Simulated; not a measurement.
# SrTe (CsCl type): response to moved atoms and strain

Aim: move atoms of SrTe (CsCl type) or strain its cell, and read the forces, the stress and the rise in energy. This structure was made by substitution into a known type, so it needn't be the compound's stable form.

Computed with an electronic-structure code (DFT PBEsol, scalar-relativistic, plane waves, PAW, unless a step's input says otherwise).

**1. Starting point**

It takes space group Pm-3m (No. 221, cubic). Conventional cell: a = 4.015 Å, b = 4.015 Å, c = 4.015 Å, α = 90.00°, β = 90.00°, γ = 90.00°. Around Sr (site symmetry m-3m) lie 8 Te at 3.48 Å. Te (site symmetry m-3m) has 8 Sr at 3.48 Å as nearest neighbours.

As a file:

```
CELL_PARAMETERS angstrom
4.01482 0.00000 0.00000
0.00000 4.01482 0.00000
0.00000 0.00000 4.01482
ATOMIC_POSITIONS crystal
Sr 0.00000 0.00000 0.00000
Te 0.50000 0.50000 0.50000
```

An earlier run at PBEsol left this cell at 32.357 Å³/atom and 0.00 GPa (8×8×8 mesh).

The changes: atom 1 (Sr) moved 0.02 Å along x; strain e2 = +0.02, atoms carried along.

**2. Atom 1 (Sr) moved 0.02 Å along x**

input.yaml

```yaml
crystal:
  lattice:
    - [4.0148179877, 0.0, 0.0]
    - [0.0, 4.0148179877, 0.0]
    - [0.0, 0.0, 4.0148179877]
  atoms:
    - { symbol: Sr, position: [0.0049815459, 0.0, 0.0] }
    - { symbol: Te, position: [0.5, 0.5, 0.5] }
basis:
  ecutwfc: 420
  ecutrho_ratio: 4
kpoints:
  mp_grid: { grid: [8, 8, 8] }
hamiltonian:
  xc: pbesol
scf:
  occupations: { method: gaussian, width: 0.05 }
output:
  forces: true
  stress: true
  eigenvalues: true
```

The runs that follow: Strain e2 = +0.02, atoms carried along.

What does the calculation give? Wanted: for each run, change; change of free energy; largest force; largest change of stress.

**Answer**, as computed:

| change | change of free energy (meV/atom) | largest force (eV/Å) | largest change of stress (GPa) |
| --- | --- | --- | --- |
| atom 1 (Sr) moved 0.02 Å along x | 0.12 | 0.024 | 0.00 |
| strain e2 = +0.02, atoms carried along | 4.17 | 0.000 | 2.03 |

Moving atom 1 by 0.02 Å meets a restoring force of 0.024 eV/Å along the move, a force constant of about 1.2 eV/Å². The strain e2 = +0.02 changes that stress component by -2.03 GPa (compression positive), a ratio of 101 GPa; that is a secant over a finite strain with the atoms carried along, not the elastic constant. No change lowers the energy by more than 0.5 meV/atom; other distortions weren't tried.

Timing: 3 timed runs behind this (PBEsol single point; inputs of 2 atoms) took 2.9 to 4.9 s of wall time each, on 4 threads (processor not recorded). The program was a development build.
